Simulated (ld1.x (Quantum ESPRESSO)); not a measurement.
# An ultrasoft potential for vanadium, from input to tests, part 2 of 2

Aim: build the potential from the settings below, then test how well it stands in for the atom: other configurations, scattering, ghost states and the plane-wave cutoff that it needs.

ld1.x (Quantum ESPRESSO) 7.5; PBE, scalar-relativistic. Earlier steps stand in the parts before.

### Step 3. Testing the new file in other configurations

V.test.in

```
 &input
   title='V', zed=23., rel=1, dft='PBE', iswitch=2,
   config='[Ar] 3d3 4s2 4p0'
 /
 &test
   file_pseudo='V.UPF', nconf=8,
   configts(1)='3s2 3p6 3d3 4s2 4p0',
   configts(2)='3s2 3p6 3d3 4s1 4p0',
   configts(3)='3s2 3p6 3d3 4s0 4p0',
   configts(4)='3s2 3p6 3d2 4s0 4p0',
   configts(5)='3s2 3p6 3d3 4s0 4p1',
   configts(6)='3s2 3p6 3d3 4s1 4p1',
   configts(7)='3s2 3p6 3d2 4s2 4p1',
   configts(8)='3s2 3p6 3d4 4s0 4p0'
 /
```

The run is started by

```
$ ld1.x < V.test.in > V.test.out
```

V.test.out, the pseudopotential blocks, each with the warnings that came before it:

```text
     ---------------------- Testing the pseudopotential ----------------------

     V
     scalar relativistic calculation

     atomic number is 23.00   valence charge is 13.00
     dft =PBE   lsd =0 sic =0 latt =0  beta=0.20 tr2=1.0E-14
     mesh =1181 r(mesh) = 100.93793 xmin = -7.00 dx = 0.01250

     n l     nl             e AE (Ry)        e PS (Ry)    De AE-PS (Ry)
     1 0     3S   1( 2.00)       -5.16220       -5.16217       -0.00002
     2 1     3P   1( 6.00)       -3.23697       -3.23695       -0.00001
     3 2     3D   1( 3.00)       -0.37958       -0.37956       -0.00002
     2 0     4S   1( 2.00)       -0.34559       -0.34557       -0.00001
     3 1     4P   1( 0.00)       -0.10613       -0.10612       -0.00000

     eps = 9.1E-15  iter =  6

     Etot =   -1898.012815 Ry,    -949.006408 Ha,  -25823.779905 eV
     Etotps =  -144.555224 Ry,     -72.277612 Ha,   -1966.774017 eV

     Ekin =      24.614551 Ry,      12.307275 Ha,     334.898026 eV
     Encl =    -314.271411 Ry,    -157.135706 Ha,   -4275.880377 eV
     Ehrt =     117.667590 Ry,      58.833795 Ha,    1600.949120 eV
     Ecxc =     -17.069677 Ry,      -8.534839 Ha,    -232.244790 eV
     (Ecc =      -0.150692 Ry,      -0.075346 Ha,      -2.050271 eV)
     Epseu=      44.503723 Ry,      22.251862 Ha,     605.504004 eV

     ---------------------- End of pseudopotential test ----------------------

     ---------------------- Testing the pseudopotential ----------------------

     V
     scalar relativistic calculation

     atomic number is 23.00   valence charge is 13.00
     dft =PBE   lsd =0 sic =0 latt =0  beta=0.20 tr2=1.0E-14
     mesh =1181 r(mesh) = 100.93793 xmin = -7.00 dx = 0.01250

     n l     nl             e AE (Ry)        e PS (Ry)    De AE-PS (Ry)
     1 0     3S   1( 2.00)       -5.72074       -5.71987       -0.00087
     2 1     3P   1( 6.00)       -3.79624       -3.79475       -0.00150
     3 2     3D   1( 3.00)       -0.92848       -0.92829       -0.00019
     2 0     4S   1( 1.00)       -0.80115       -0.80136        0.00021
     3 1     4P   1( 0.00)       -0.50232       -0.50211       -0.00021

     eps = 5.9E-15  iter =  9

     Etot =   -1897.444328 Ry,    -948.722164 Ha,  -25816.045246 eV
     Etotps =  -143.986627 Ry,     -71.993314 Ha,   -1959.037864 eV
     dEtot_ae =       0.568487 Ry
     dEtot_ps =       0.568597 Ry,   Delta E=      -0.000110 Ry

     Ekin =      24.042446 Ry,      12.021223 Ha,     327.114143 eV
     Encl =    -307.160613 Ry,    -153.580307 Ha,   -4179.133041 eV
     Ehrt =     110.779899 Ry,      55.389949 Ha,    1507.237304 eV
     Ecxc =     -16.748509 Ry,      -8.374254 Ha,    -227.875073 eV
     (Ecc =      -0.150692 Ry,      -0.075346 Ha,      -2.050271 eV)
     Epseu=      45.100150 Ry,      22.550075 Ha,     613.618803 eV

     ---------------------- End of pseudopotential test ----------------------

     Warning: n=2, l=1 expected 0 nodes, found 1
     ---------------------- Testing the pseudopotential ----------------------

     V
     scalar relativistic calculation

     atomic number is 23.00   valence charge is 13.00
     dft =PBE   lsd =0 sic =0 latt =0  beta=0.20 tr2=1.0E-14
     mesh =1181 r(mesh) = 100.93793 xmin = -7.00 dx = 0.01250

     n l     nl             e AE (Ry)        e PS (Ry)    De AE-PS (Ry)
     1 0     3S   1( 2.00)       -6.37798       -6.37591       -0.00208
     2 1     3P   1( 6.00)       -4.45281       -4.44899       -0.00382
     3 2     3D   1( 3.00)       -1.56677       -1.56647       -0.00030
     2 0     4S   1( 0.00)       -1.30829       -1.30957        0.00128
     3 1     4P   1( 0.00)       -0.95286       -0.95251       -0.00035

     eps = 1.0E-16  iter =  9

     Etot =   -1896.393594 Ry,    -948.196797 Ha,  -25801.749287 eV
     Etotps =  -142.935198 Ry,     -71.467599 Ha,   -1944.732437 eV
     dEtot_ae =       1.619221 Ry
     dEtot_ps =       1.620026 Ry,   Delta E=      -0.000806 Ry

     Ekin =      22.829641 Ry,      11.414821 Ha,     310.613091 eV
     Encl =    -298.819753 Ry,    -149.409876 Ha,   -4065.649853 eV
     Ehrt =     103.282413 Ry,      51.641207 Ha,    1405.228819 eV
     Ecxc =     -16.414263 Ry,      -8.207132 Ha,    -223.327425 eV
     (Ecc =      -0.150692 Ry,      -0.075346 Ha,      -2.050271 eV)
     Epseu=      46.186764 Ry,      23.093382 Ha,     628.402932 eV

     ---------------------- End of pseudopotential test ----------------------

     ---------------------- Testing the pseudopotential ----------------------

     V
     scalar relativistic calculation

     atomic number is 23.00   valence charge is 13.00
     dft =PBE   lsd =0 sic =0 latt =0  beta=0.20 tr2=1.0E-14
     mesh =1181 r(mesh) = 100.93793 xmin = -7.00 dx = 0.01250

     n l     nl             e AE (Ry)        e PS (Ry)    De AE-PS (Ry)
     1 0     3S   1( 2.00)       -7.62866       -7.62395       -0.00471
     2 1     3P   1( 6.00)       -5.68090       -5.67780       -0.00311
     3 2     3D   1( 2.00)       -2.71620       -2.71102       -0.00517  !
     2 0     4S   1( 0.00)       -2.04038       -2.04011       -0.00027
     3 1     4P   1( 0.00)       -1.60409       -1.60890        0.00481

     eps = 6.6E-16  iter =  9

     Etot =   -1894.269646 Ry,    -947.134823 Ha,  -25772.851499 eV
     Etotps =  -140.813662 Ry,     -70.406831 Ha,   -1915.867468 eV
     dEtot_ae =       3.743169 Ry
     dEtot_ps =       3.741562 Ry,   Delta E=       0.001607 Ry

     Ekin =      20.458996 Ry,      10.229498 Ha,     278.358824 eV
     Encl =    -281.432047 Ry,    -140.716023 Ha,   -3829.078061 eV
     Ehrt =      90.239432 Ry,      45.119716 Ha,    1227.770016 eV
     Ecxc =     -15.328011 Ry,      -7.664005 Ha,    -208.548212 eV
     (Ecc =      -0.150692 Ry,      -0.075346 Ha,      -2.050271 eV)
     Epseu=      45.247968 Ry,      22.623984 Ha,     615.629965 eV

     ---------------------- End of pseudopotential test ----------------------

     ---------------------- Testing the pseudopotential ----------------------

     V
     scalar relativistic calculation

     atomic number is 23.00   valence charge is 13.00
     dft =PBE   lsd =0 sic =0 latt =0  beta=0.20 tr2=1.0E-14
     mesh =1181 r(mesh) = 100.93793 xmin = -7.00 dx = 0.01250

     n l     nl             e AE (Ry)        e PS (Ry)    De AE-PS (Ry)
     1 0     3S   1( 2.00)       -5.81460       -5.81148       -0.00312
     2 1     3P   1( 6.00)       -3.88968       -3.88487       -0.00481
     3 2     3D   1( 3.00)       -1.01479       -1.01385       -0.00093
     2 0     4S   1( 0.00)       -0.85381       -0.85513        0.00132
     3 1     4P   1( 1.00)       -0.54932       -0.54905       -0.00026

     eps = 3.7E-16  iter =  9

     Etot =   -1897.142618 Ry,    -948.571309 Ha,  -25811.940268 eV
     Etotps =  -143.683937 Ry,     -71.841968 Ha,   -1954.919553 eV
     dEtot_ae =       0.870197 Ry
     dEtot_ps =       0.871287 Ry,   Delta E=      -0.001090 Ry

     Ekin =      23.089917 Ry,      11.544958 Ha,     314.154324 eV
     Encl =    -306.170509 Ry,    -153.085254 Ha,   -4165.661985 eV
     Ehrt =     109.726594 Ry,      54.863297 Ha,    1492.906360 eV
     Ecxc =     -16.679963 Ry,      -8.339981 Ha,    -226.942456 eV
     (Ecc =      -0.150692 Ry,      -0.075346 Ha,      -2.050271 eV)
     Epseu=      46.350024 Ry,      23.175012 Ha,     630.624204 eV

     ---------------------- End of pseudopotential test ----------------------

     ---------------------- Testing the pseudopotential ----------------------

     V
     scalar relativistic calculation

     atomic number is 23.00   valence charge is 13.00
     dft =PBE   lsd =0 sic =0 latt =0  beta=0.20 tr2=1.0E-14
     mesh =1181 r(mesh) = 100.93793 xmin = -7.00 dx = 0.01250

     n l     nl             e AE (Ry)        e PS (Ry)    De AE-PS (Ry)
     1 0     3S   1( 2.00)       -5.26665       -5.26497       -0.00169
     2 1     3P   1( 6.00)       -3.34152       -3.33910       -0.00242
     3 2     3D   1( 3.00)       -0.47760       -0.47700       -0.00060
     2 0     4S   1( 1.00)       -0.40662       -0.40705        0.00042
     3 1     4P   1( 1.00)       -0.15422       -0.15411       -0.00011

     eps = 7.9E-16  iter = 12

     Etot =   -1897.766799 Ry,    -948.883399 Ha,  -25820.432680 eV
     Etotps =  -144.308954 Ry,     -72.154477 Ha,   -1963.423344 eV
     dEtot_ae =       0.246017 Ry
     dEtot_ps =       0.246270 Ry,   Delta E=      -0.000253 Ry

     Ekin =      23.995400 Ry,      11.997700 Ha,     326.474050 eV
     Encl =    -313.088872 Ry,    -156.544436 Ha,   -4259.791109 eV
     Ehrt =     116.414728 Ry,      58.207364 Ha,    1583.903067 eV
     Ecxc =     -16.992659 Ry,      -8.496330 Ha,    -231.196910 eV
     (Ecc =      -0.150692 Ry,      -0.075346 Ha,      -2.050271 eV)
     Epseu=      45.362449 Ry,      22.681224 Ha,     617.187558 eV

     ---------------------- End of pseudopotential test ----------------------

     ---------------------- Testing the pseudopotential ----------------------

     V
     scalar relativistic calculation

     atomic number is 23.00   valence charge is 13.00
     dft =PBE   lsd =0 sic =0 latt =0  beta=0.20 tr2=1.0E-14
     mesh =1181 r(mesh) = 100.93793 xmin = -7.00 dx = 0.01250

     n l     nl             e AE (Ry)        e PS (Ry)    De AE-PS (Ry)
     1 0     3S   1( 2.00)       -5.64939       -5.64751       -0.00187
     2 1     3P   1( 6.00)       -3.70681       -3.70780        0.00099
     3 2     3D   1( 2.00)       -0.78057       -0.77706       -0.00351
     2 0     4S   1( 2.00)       -0.48216       -0.48107       -0.00110
     3 1     4P   1( 1.00)       -0.19073       -0.19153        0.00080

     eps = 9.8E-15  iter = 12

     Etot =   -1897.588153 Ry,    -948.794076 Ha,  -25818.002079 eV
     Etotps =  -144.132244 Ry,     -72.066122 Ha,   -1961.019082 eV
     dEtot_ae =       0.424662 Ry
     dEtot_ps =       0.422980 Ry,   Delta E=       0.001683 Ry

     Ekin =      23.440371 Ry,      11.720185 Ha,     318.922494 eV
     Encl =    -307.055003 Ry,    -153.527501 Ha,   -4177.696136 eV
     Ehrt =     112.396274 Ry,      56.198137 Ha,    1529.229209 eV
     Ecxc =     -16.509224 Ry,      -8.254612 Ha,    -224.619436 eV
     (Ecc =      -0.150692 Ry,      -0.075346 Ha,      -2.050271 eV)
     Epseu=      43.595338 Ry,      21.797669 Ha,     593.144787 eV

     ---------------------- End of pseudopotential test ----------------------

     ---------------------- Testing the pseudopotential ----------------------

     V
     scalar relativistic calculation

     atomic number is 23.00   valence charge is 13.00
     dft =PBE   lsd =0 sic =0 latt =0  beta=0.20 tr2=1.0E-14
     mesh =1181 r(mesh) = 100.93793 xmin = -7.00 dx = 0.01250

     n l     nl             e AE (Ry)        e PS (Ry)    De AE-PS (Ry)
     1 0     3S   1( 2.00)       -5.37892       -5.37749       -0.00143
     2 1     3P   1( 6.00)       -3.46785       -3.46377       -0.00407
     3 2     3D   1( 4.00)       -0.66059       -0.66148        0.00089
     2 0     4S   1( 0.00)       -0.69797       -0.69858        0.00062
     3 1     4P   1( 0.00)       -0.42853       -0.42781       -0.00073

     eps = 4.2E-15  iter = 10

     Etot =   -1897.483868 Ry,    -948.741934 Ha,  -25816.583212 eV
     Etotps =  -144.025987 Ry,     -72.012993 Ha,   -1959.573376 eV
     dEtot_ae =       0.528947 Ry
     dEtot_ps =       0.529237 Ry,   Delta E=      -0.000290 Ry

     Ekin =      24.632984 Ry,      12.316492 Ha,     335.148816 eV
     Encl =    -312.280456 Ry,    -156.140228 Ha,   -4248.792057 eV
     Ehrt =     114.572562 Ry,      57.286281 Ha,    1558.839118 eV
     Ecxc =     -17.196960 Ry,      -8.598480 Ha,    -233.976557 eV
     (Ecc =      -0.150692 Ry,      -0.075346 Ha,      -2.050271 eV)
     Epseu=      46.245884 Ry,      23.122942 Ha,     629.207305 eV

     ---------------------- End of pseudopotential test ----------------------
```

The tests as a table, with energies relative to 3s2 3p6 3d3 4s2 4p0. A star marks tests that logged a warning.

| valence configuration | charge | ΔE all-electron (eV) | error AE − PS (meV) |
| --- | --- | --- | --- |
| 3s2 3p6 3d3 4s1 4p0 | +1 | 7.735 | -1.5 |
| 3s2 3p6 3d3 4s0 4p0 * | +2 | 22.031 | -11 |
| 3s2 3p6 3d2 4s0 4p0 | +3 | 50.928 | +22 |
| 3s2 3p6 3d3 4s0 4p1 | +1 | 11.840 | -15 |
| 3s2 3p6 3d3 4s1 4p1 | 0 | 3.347 | -3.4 |
| 3s2 3p6 3d2 4s2 4p1 | 0 | 5.778 | +23 |
| 3s2 3p6 3d4 4s0 4p0 | +1 | 7.197 | -3.9 |

### Step 4. Logarithmic derivatives

Taken from the files of the generation run. The phase is arctan(r·u′/u) with u = r·R, unwrapped, with energies in Ry. A pole is an energy at which the radial function vanishes at the test radius. The pseudo phase is shifted by a multiple of π to meet the all-electron one at the reference energy. Levels narrower than the energy grid can be missing from the poles. Left out: s, where the overlap operator is not positive , so their phases aren't trusted. The last column is the largest difference on the grid between −1 and +1 Ry.

| channel | radius (bohr) | reference (Ry) | poles AE | poles PS | window around the reference with phases within 0.05 rad (Ry) | largest difference near zero (rad) |
| --- | --- | --- | --- | --- | --- | --- |
| p | 2.39 | -0.11 | -3.15, 4.14 | -3.15, 3.65 | below 4.1 | 0.016 |
| d | 2.39 | -0.38 | -0.05 | -0.05 | the whole range | 0.002 |

Phases (rad) along the scan:

```csv
E (Ry),p AE,p PS,d AE,d PS
-7.00,1.402,1.401,1.413,1.413
-6.48,1.394,1.393,1.407,1.407
-5.96,1.384,1.384,1.400,1.400
-5.44,1.373,1.372,1.392,1.392
-4.92,1.357,1.357,1.383,1.383
-4.40,1.335,1.334,1.372,1.372
-3.88,1.290,1.289,1.359,1.359
-3.36,0.711,0.707,1.343,1.342
-2.84,-1.741,-1.742,1.322,1.321
-2.32,-1.810,-1.811,1.292,1.292
-1.80,-1.858,-1.859,1.247,1.246
-1.28,-1.915,-1.916,1.158,1.157
-0.76,-1.999,-1.999,0.824,0.822
-0.24,-2.142,-2.142,-1.355,-1.355
0.28,-2.447,-2.448,-1.729,-1.730
0.80,-3.163,-3.179,-1.876,-1.877
1.32,-3.969,-3.997,-2.043,-2.046
1.84,-4.333,-4.359,-2.371,-2.376
2.36,-4.498,-4.524,-3.190,-3.195
2.88,-4.590,-4.619,-4.035,-4.035
3.40,-4.651,-4.686,-4.369,-4.369
3.92,-4.696,-4.740,-4.517,-4.518
4.44,-4.733,-4.793,-4.602,-4.604
4.96,-4.767,-4.854,-4.659,-4.662
```

### Step 5. Cutoff and ghost test in a Bessel basis

This step uses the generator's waves and projectors in a separate script. Basis: spherical Bessel functions vanishing at 20 bohr, q² up to the cutoff; potential fixed at the reference.

No cutoffs are read. The overlap operator is not positive in s (lowest eigenvalue -0.014), so the test is not defined there. The ghost test is not conclusive.

### Step 6. What came out

The summary covers parts 1 to 2.

| quantity | value |
| --- | --- |
| cutoffs | not determined |
| bound ghosts | not determined |
| largest test error (AE − PS) | +23 meV, for 3s2 3p6 3d2 4s2 4p1 |
| largest phase difference near zero energy, channels read | 0.016 rad |
| lowest eigenvalue of the overlap (Bessel basis) | -0.014 (s) |
| density cutoff estimated by the generator | 229 Ry |

**Reading.** The overlap operator is not positive definite in s, so a plane-wave run would break down once the basis is large enough. By total energies transferability is good: the largest error is 23 meV on 5.8 eV, for 3s2 3p6 3d2 4s2 4p1. No cutoffs are read. Ghosts could not be judged. Near zero energy the phases of the channels with partial waves that could be evaluated agree within 0.016 rad. These are tests on the free atom; a crystal test is still owed.

Cost: the run behind this took 4.3 s of wall time on one thread (processor not recorded).
